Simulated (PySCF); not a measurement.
# C₃H₅ClO₂S: vibronic structure

Wanted: vibronic structure for C₃H₅ClO₂S (`C=CCS(=O)(=O)Cl`).

Programs: PySCF 2.14.0, with routines of our own; each step states its level. All values are computed. Atoms count from 0.

### 1 The system as given

12 atoms, charge 0, multiplicity 1; geometry from: GFN2-xTB.

### 2 Vibronic structure: TDA B3LYP/def2-SVP

What the job is given:

```
{"job": {"kind": "vib", "xc": "B3LYP", "basis": "def2-SVP", "tda": true}, "charge": 0, "multiplicity": 1}
C     -1.769517    -0.672503    -0.217671
C     -0.706612    -0.563747     0.560577
C      0.116452     0.658052     0.653512
S      1.599045     0.321397    -0.340779
O      2.114821    -0.975184    -0.049843
O      2.487327     1.438083    -0.316849
Cl     0.802851     0.237761    -2.212364
H     -2.320532    -1.593108    -0.294001
H     -2.134968     0.156268    -0.801415
H     -0.345340    -1.407937     1.129662
H      0.498585     0.862204     1.649401
H     -0.340913     1.538029     0.213744
```

Level: TDA B3LYP/def2-SVP vertical-gradient vibronic structure (displaced harmonic oscillators, Condon), gas phase.

The run is started by

```console
> OMP_NUM_THREADS=1 python excited_run.py task.json out
```

The driver reads the jobs from task.json and runs them one after another.

What it wrote:

```text
final grid: 50896 points
cycle   1  E = -1125.3165711484  dE =  1.695e+00  |g| = 1.237e+00  |ddm| = 4.016e+00
cycle   2  E = -1124.2269228867  dE =  1.090e+00  |g| = 2.668e+00  |ddm| = 3.858e+00
cycle   3  E = -1125.6046944653  dE = -1.378e+00  |g| = 2.228e-01  |ddm| = 2.933e+00
cycle   4  E = -1125.6155873762  dE = -1.089e-02  |g| = 1.105e-01  |ddm| = 4.334e-01
cycle   5  E = -1125.6185967956  dE = -3.009e-03  |g| = 2.371e-02  |ddm| = 1.389e-01
cycle   6  E = -1125.6187244994  dE = -1.277e-04  |g| = 6.251e-03  |ddm| = 3.232e-02
cycle   7  E = -1125.6187312507  dE = -6.751e-06  |g| = 3.412e-03  |ddm| = 8.951e-03
cycle   8  E = -1125.6187335052  dE = -2.255e-06  |g| = 7.625e-04  |ddm| = 3.852e-03
cycle   9  E = -1125.6187336329  dE = -1.277e-07  |g| = 1.990e-04  |ddm| = 1.063e-03
cycle  10  E = -1125.6187336422  dE = -9.354e-09  |g| = 6.728e-05  |ddm| = 2.618e-04
cycle  11  E = -1125.6187336432  dE = -9.202e-10  |g| = 3.084e-05  |ddm| = 8.954e-05
converged SCF energy = -1125.6187336432

Singlet excitations (eV, f): 5.704 (0.0505)  5.833 (0.0046)  6.515 (0.0057)  6.641 (0.0062)  6.864 (0.0676)  6.934 (0.0077)

State S1  5.7042 eV  f = 0.05053  H->L 0.85, H->L+1 0.10
  relaxed dipole 8.516 D, largest gradient of the excitation energy 0.1162 Eh/bohr
  mode    cm-1        S   lambda/meV  Raman
    6    323.3   33.7292    1352.0   1.000
    2     69.8   42.5813     368.3   0.059
    8    413.8    5.0912     261.2   0.247
   10    500.0    4.0409     250.5   0.287
    4    207.5    7.3359     188.7   0.090
   12    735.7    1.0080      91.9   0.155
   25   1699.5    0.4041      85.2   0.331
    9    440.0    1.2905      70.4   0.071
   13    821.7    0.4786      48.8   0.092
   19   1145.5    0.2562      36.4   0.095
    3    156.0    0.7637      14.8   0.005
   15    942.3    0.0505       5.9   0.013
  reorganisation energy 2.8007 eV, total S 97.250, 0-0 2.9035 eV

State S5  6.8641 eV  f = 0.06762  H-4->L 0.55, H->L+1 0.19, H-2->L 0.10
  relaxed dipole 2.459 D, largest gradient of the excitation energy 0.0665 Eh/bohr
  mode    cm-1        S   lambda/meV  Raman
    6    323.3   13.2633     531.7   1.000
    2     69.8    9.4541      81.8   0.033
   19   1145.5    0.4638      65.9   0.439
    8    413.8    1.1898      61.0   0.147
   18   1107.1    0.4083      56.0   0.361
   10    500.0    0.8140      50.5   0.147
    3    156.0    2.4087      46.6   0.042
    4    207.5    1.7027      43.8   0.053
   25   1699.5    0.2032      42.8   0.423
   12    735.7    0.3714      33.9   0.145
   13    821.7    0.2626      26.8   0.128
    9    440.0    0.3215      17.5   0.045
  reorganisation energy 1.1206 eV, total S 31.672, 0-0 5.7435 eV

State T1  4.2688 eV  f = 0.00000  H->L 0.52, H->L+1 0.40
  relaxed dipole 4.178 D, largest gradient of the excitation energy 0.1499 Eh/bohr
  mode    cm-1        S   lambda/meV  Raman
   25   1699.5    2.9561     622.9   1.000
    2     69.8   15.6150     135.0   0.009
    7    332.8    1.0388      42.9   0.013
   23   1387.5    0.1415      24.3   0.032
   11    604.8    0.3072      23.0   0.013
    8    413.8    0.3796      19.5   0.008
   21   1279.7    0.1162      18.4   0.022
    3    156.0    0.8868      17.2   0.003
    6    323.3    0.3313      13.3   0.004
   18   1107.1    0.0960      13.2   0.014
   24   1414.2    0.0590      10.3   0.014
   12    735.7    0.0859       7.8   0.005
  reorganisation energy 0.9853 eV, total S 22.276, 0-0 3.2834 eV
```

It took 20 s on 1 thread of Arm Neoverse V1, shared host; peak memory 0.72 GiB.

### 3 Vibronic structure: TDA HSE06/def2-SVP

The job, as its differences from that of step 2:

```diff
@@ -1,2 +1,2 @@
-{"job": {"kind": "vib", "xc": "B3LYP", "basis": "def2-SVP", "tda": true}, "charge": 0, "multiplicity": 1}
+{"job": {"kind": "vib", "xc": "HSE06", "basis": "def2-SVP", "tda": true, "temperature": 10, "nbright": 3}, "charge": 0, "multiplicity": 1}
 C     -1.769517    -0.672503    -0.217671
```

With the program's defaults for keys left out, this is: TDA HSE06/def2-SVP vertical-gradient vibronic structure (displaced harmonic oscillators, Condon), gas phase.

What it wrote:

```text
final grid: 50896 points
cycle   1  E = -1124.8067977703  dE =  1.673e+00  |g| = 1.155e+00  |ddm| = 4.008e+00
cycle   2  E = -1123.8484856668  dE =  9.583e-01  |g| = 2.490e+00  |ddm| = 3.651e+00
cycle   3  E = -1125.0587490963  dE = -1.210e+00  |g| = 2.060e-01  |ddm| = 2.801e+00
cycle   4  E = -1125.0681060862  dE = -9.357e-03  |g| = 1.010e-01  |ddm| = 4.069e-01
cycle   5  E = -1125.0706662124  dE = -2.560e-03  |g| = 2.240e-02  |ddm| = 1.326e-01
cycle   6  E = -1125.0707808393  dE = -1.146e-04  |g| = 5.863e-03  |ddm| = 3.098e-02
cycle   7  E = -1125.0707876286  dE = -6.789e-06  |g| = 3.095e-03  |ddm| = 8.613e-03
cycle   8  E = -1125.0707888959  dE = -1.267e-06  |g| = 7.393e-04  |ddm| = 3.680e-03
cycle   9  E = -1125.0707889379  dE = -4.204e-08  |g| = 1.827e-04  |ddm| = 1.046e-03
cycle  10  E = -1125.0707890259  dE = -8.798e-08  |g| = 7.274e-05  |ddm| = 2.454e-04
cycle  11  E = -1125.0707890270  dE = -1.152e-09  |g| = 2.828e-05  |ddm| = 9.703e-05
cycle  12  E = -1125.0707890273  dE = -2.149e-10  |g| = 8.047e-06  |ddm| = 4.346e-05
converged SCF energy = -1125.0707890273

Singlet excitations (eV, f): 5.852 (0.0523)  6.007 (0.0055)  6.695 (0.0043)  6.799 (0.0100)  7.029 (0.0770)  7.133 (0.0042)

State S1  5.8521 eV  f = 0.05234  H->L 0.84, H->L+1 0.10
  relaxed dipole 8.556 D, largest gradient of the excitation energy 0.1173 Eh/bohr
  mode    cm-1        S   lambda/meV  Raman
    6    323.3   33.6836    1350.2   1.000
    2     69.8   44.2110     382.3   0.061
    8    413.8    5.2148     267.6   0.254
   10    500.0    4.2897     265.9   0.305
    4    207.5    7.2756     187.2   0.089
   12    735.7    1.0345      94.4   0.159
   25   1699.5    0.4176      88.0   0.343
    9    440.0    1.3837      75.5   0.076
   13    821.7    0.4581      46.7   0.088
   19   1145.5    0.2297      32.6   0.086
    3    156.0    1.0490      20.3   0.007
   18   1107.1    0.0453       6.2   0.016
  reorganisation energy 2.8458 eV, total S 99.539, 0-0 3.0063 eV

State S4  6.7988 eV  f = 0.01002  H-3->L 0.88
  relaxed dipole 2.938 D, largest gradient of the excitation energy 0.1393 Eh/bohr
  mode    cm-1        S   lambda/meV  Raman
    6    323.3   33.4456    1340.7   1.000
   10    500.0    6.9984     433.8   0.500
    8    413.8    5.7638     295.7   0.282
    9    440.0    5.0499     275.5   0.280
    3    156.0    7.3542     142.3   0.051
    7    332.8    2.8879     119.1   0.091
    2     69.8    9.8086      84.8   0.014
    5    258.8    1.8134      58.2   0.035
   18   1107.1    0.3105      42.6   0.109
    4    207.5    0.9661      24.9   0.012
   19   1145.5    0.1645      23.4   0.062
   20   1161.5    0.0744      10.7   0.029
  reorganisation energy 2.8722 eV, total S 74.788, 0-0 3.9266 eV

State S5  7.0291 eV  f = 0.07701  H-4->L 0.50, H->L+1 0.23, H-2->L 0.13
  relaxed dipole 2.662 D, largest gradient of the excitation energy 0.0623 Eh/bohr
  mode    cm-1        S   lambda/meV  Raman
    6    323.3   11.3783     456.1   1.000
    2     69.8    9.9381      85.9   0.041
   19   1145.5    0.4354      61.8   0.480
    8    413.8    1.1936      61.2   0.172
   18   1107.1    0.3861      53.0   0.398
   25   1699.5    0.2470      52.1   0.600
    4    207.5    1.8984      48.8   0.069
    3    156.0    2.3693      45.8   0.049
   10    500.0    0.6710      41.6   0.141
   12    735.7    0.4046      36.9   0.184
   13    821.7    0.2613      26.6   0.148
   22   1291.5    0.1337      21.4   0.188
  reorganisation energy 1.0542 eV, total S 30.284, 0-0 5.9749 eV

State T1  4.1890 eV  f = 0.00000  H->L 0.47, H->L+1 0.44
  relaxed dipole 4.158 D, largest gradient of the excitation energy 0.1532 Eh/bohr
  mode    cm-1        S   lambda/meV  Raman
   25   1699.5    3.0978     652.7   1.000
    2     69.8   13.2061     114.2   0.007
    7    332.8    0.8963      37.0   0.011
   23   1387.5    0.1462      25.2   0.031
   21   1279.7    0.1392      22.1   0.025
   11    604.8    0.2605      19.5   0.011
    8    413.8    0.2919      15.0   0.006
    3    156.0    0.6619      12.8   0.002
   24   1414.2    0.0639      11.2   0.014
   18   1107.1    0.0724       9.9   0.010
   16   1002.2    0.0528       6.6   0.006
   19   1145.5    0.0452       6.4   0.007
  reorganisation energy 0.9682 eV, total S 19.313, 0-0 3.2208 eV
```

Wall time 34 s (1 thread of Arm Neoverse V1, shared host); peak memory 0.89 GiB.

### 4 Summary of results

| quantity | value |
| --- | --- |
| S1: vertical, reorganisation, 0-0, total S (step 2, TDA B3LYP/def2-SVP, modes from GFN2-xTB) | 5.70, 2.80, 2.90 eV; 97.2 |
| S5: vertical, reorganisation, 0-0, total S (step 2, TDA B3LYP/def2-SVP, modes from GFN2-xTB) | 6.86, 1.12, 5.74 eV; 31.7 |
| T1: vertical, reorganisation, 0-0, total S (step 2, TDA B3LYP/def2-SVP, modes from GFN2-xTB) | 4.27, 0.99, 3.28 eV; 22.3 |
| S1: vertical, reorganisation, 0-0, total S (step 3, TDA HSE06/def2-SVP, modes from GFN2-xTB) | 5.85, 2.85, 3.01 eV; 99.5 |
| S4: vertical, reorganisation, 0-0, total S (step 3, TDA HSE06/def2-SVP, modes from GFN2-xTB) | 6.80, 2.87, 3.93 eV; 74.8 |
| S5: vertical, reorganisation, 0-0, total S (step 3, TDA HSE06/def2-SVP, modes from GFN2-xTB) | 7.03, 1.05, 5.97 eV; 30.3 |

In words: In steps 2, 3 the harmonic model is doubtful. Where the total S runs above about 15, the geometry moves far on excitation and the harmonic model is stretched, so its 0-0 value is in doubt. The vibronic model keeps the ground-state modes (from xTB) and shifts them along the gradient alone, so it can miss much of the relaxation that a full optimisation finds.
